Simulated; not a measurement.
# KOH (SMILES [OH][K]): levels of theory compared

Aim: a comparison of 6 runs (PBE/STO-3G, UPBE/STO-3G, revPBE/STO-3G, wB97X/STO-3G, CCSDTQ/STO-3G, CCSD(T)/STO-3G) of KOH. 

The results are computed with an electronic-structure code.

62 further runs of the same task are left out: 10 that didn't finish, 52 set aside as unsound or not needed.

## (1) The structure to begin with

KOH: 3 atoms, total charge 0, spin state singlet. SMILES: `[OH][K]`. The H3–O1 distance was set to 1.909 Å, away from the relaxed value. At this shape a bond of the SMILES string is far longer than usual.

Bond lengths: O1–K2 2.210 Å.

## (2) The energy at PBE/STO-3G (run 1)

The input, run.yaml:

```yaml
crystal:
  periodic: [false, false, false]
  atoms:
    - {symbol: O, position_ang: [0.464218, -0.110403, 0.241909]}
    - {symbol: K, position_ang: [2.392618, -0.472803, 1.258209]}
    - {symbol: H, position_ang: [-1.201800, 0.204000, -0.635700]}
basis:
  gaussian: {orbitals: STO-3G}
hamiltonian: {xc: {name: PBE}}
accuracy: high
```

Launch:

```
$ dft run run.yaml --threads 1 --pin off --max-ram 2610MiB --events-out events.jsonl --progress --plain --runs-dir runs
```

Standard output:

```text
Warning: RAYON_NUM_THREADS=1 ignored (pool sized by the plan → 1); use --threads N
Functional definition: PBE
  name "PBE"
  parameter kappa = 0.804
  parameter beta = 0.06672455060314922
  exchange = pbe_x(kappa = kappa, mu = beta*pi^2/3)
  correlation = pbe_c(beta = beta)
379 factors; integrals over basis functions are off by at most 1.7e-7 eV
mean field evaluation 1: about -18171.7867 eV, gradient 3.2e1 eV
mean field evaluation 2: about -18014.2446 eV, gradient 1.1e2 eV
mean field evaluation 4: about -18169.2335 eV, gradient 3.7e1 eV
mean field evaluation 8: about -18173.0287 eV, gradient 2.8e1 eV
mean field evaluation 16: about -18176.8924 eV, gradient 6.0e-3 eV
mean field evaluation 32: about -18164.1158 eV, gradient 3.4e1 eV
mean field evaluation 64: about -18176.8875 eV, gradient 7.8e-1 eV
mean field evaluation 96: about -18176.8910 eV, gradient 2.6e-2 eV
mean field evaluation 128: about -18176.8921 eV, gradient 1.3e-2 eV
mean field evaluation 160: about -18176.8920 eV, gradient 7.1e-3 eV
mean field evaluation 192: about -18176.8920 eV, gradient 1.9e-1 eV
mean field -18176.89226359 eV, -667.9884699469 hartree, gradient 1.8e-8 eV, S^2 0.000000; 6 other end points of the search recorded, 0 dependent functions left out
reference -18176.89226584 eV, -667.9884700294 hartree; 14, 14 occupied and 5, 5 virtual orbitals, 379 factors
Total energy: -18176.89226584 eV, -667.9884700294 hartree
```

Run time: 31 s. Hardware: 1 thread of Arm Neoverse V1, shared host; peak memory 0.1 GiB.

## (3) A single-point energy at UPBE/STO-3G (run 2)

The input, molecule.yaml:

```yaml
crystal:
  periodic: [false, false, false]
  atoms:
    - symbol: O
      position_ang: [0.464218, -0.110403, 0.241909]
    - symbol: K
      position_ang: [2.392618, -0.472803, 1.258209]
    - symbol: H
      position_ang: [-1.201800, 0.204000, -0.635700]
basis:
  gaussian:
    orbitals: STO-3G
magnetization:
  spin_polarized: true
  initial_magnetization: 0
hamiltonian:
  xc: pbe
accuracy: high
```

Launch:

```
$ dft run molecule.yaml --threads 1 --pin off --max-ram 2610MiB --events-out events.jsonl --progress --plain --runs-dir runs
```

Standard output, shortened:

```text
Warning: RAYON_NUM_THREADS=1 ignored (pool sized by the plan → 1); use --threads N
[... 2 set-up lines as earlier in the session ...]
[...]
379 factors; integrals over basis functions are off by at most 1.7e-7 eV
[...]
mean field -18177.69885232 eV, -668.0181115358 hartree, gradient 1.0e-8 eV, S^2 1.109033; 10 other end points of the search recorded, 0 dependent functions left out
reference -18177.69885466 eV, -668.0181116219 hartree; 14, 14 occupied and 5, 5 virtual orbitals, 379 factors
Total energy: -18177.69885466 eV, -668.0181116219 hartree
```

Run time: 49 s. Hardware: 1 thread of Arm Neoverse V1, shared host; peak memory 0.14 GiB.

Runs 3 to 5 aren't shown in full; the table further down has their settings and results.

## (4) A single-point energy at CCSD(T)/STO-3G (run 6)

Edit molecule.yaml of step 3 so:

```diff
@@ -10,9 +10,5 @@
 basis:
-  gaussian:
-    orbitals: STO-3G
-magnetization:
-  spin_polarized: true
-  initial_magnetization: 0
-hamiltonian:
-  xc: pbe
+  gaussian: {orbitals: STO-3G}
 accuracy: high
+scf: {omitted_lower_state_checks: [cluster_reference, increment]}
+correlation: {method: ccsd_t, frozen_orbitals: {H: 0, K: 5, O: 1}}
```

Launch:

```
$ dft run molecule.yaml --threads 1 --pin off --max-ram 2610MiB --events-out events.jsonl --progress --plain --runs-dir runs
```

Standard output:

```text
Warning: RAYON_NUM_THREADS=1 ignored (pool sized by the plan → 1); use --threads N
[... 13 lines left out ...]
6 core orbitals not correlated: weight in the atoms' cores, before any rotation towards them, 1.000 or more for the frozen orbitals, at most 0.000 for the correlated occupied ones
[... 51 lines left out ...]
Total energy: -18158.74272578 eV, -667.3214867345 hartree
Checks for a lower state left out: cluster_reference, increment
```

It took 0.3 s on 1 thread of Arm Neoverse V1, shared host.

## (5) Overview of the runs

| run | level | frozen core orbitals | energy (Eh) | wall time |
| --- | --- | --- | --- | --- |
| 1 | PBE/STO-3G | – | -667.988470 | 31 s |
| 2 | UPBE/STO-3G | – | -668.018112 | 49 s |
| 3 | revPBE/STO-3G | – | -668.184880 | 33 s |
| 4 | wB97X/STO-3G | – | -668.249470 | 7.5 s |
| 5 | CCSDTQ/STO-3G | 6 | -667.324556 | 18 s |
| 6 | CCSD(T)/STO-3G | 6 | -667.321487 | 0.3 s |

## (6) Summary of results

| quantity | value |
| --- | --- |
| run 6: total energy | -667.32149 Eh |
| run 6: correlation energy (6 core orbitals frozen) | -153.3 mEh |
| run 6: (T) correction | -10.32 mEh |
| run 6: T1 diagnostic | 0.049 |

**Reading.** Totals of different functionals can't be ranked against each other. In run 6 the T1 diagnostic is large, so a single reference may not serve. In runs 5, 6 the log says that unrestricted orbitals would lower the reference, so the values rest on an unstable closed-shell determinant (other closed-shell runs at this shape may share the fault). In runs 1, 2, 3, 4, 5, 6 the basis is minimal, so the values are rough. Spin contamination of the reference: run 2 ⟨S²⟩ = 1.11. Where it is this large, the reference is a mixture of spin states, and values that rest on it are in doubt. All runs together took 2.3 min, the longest 49 s.
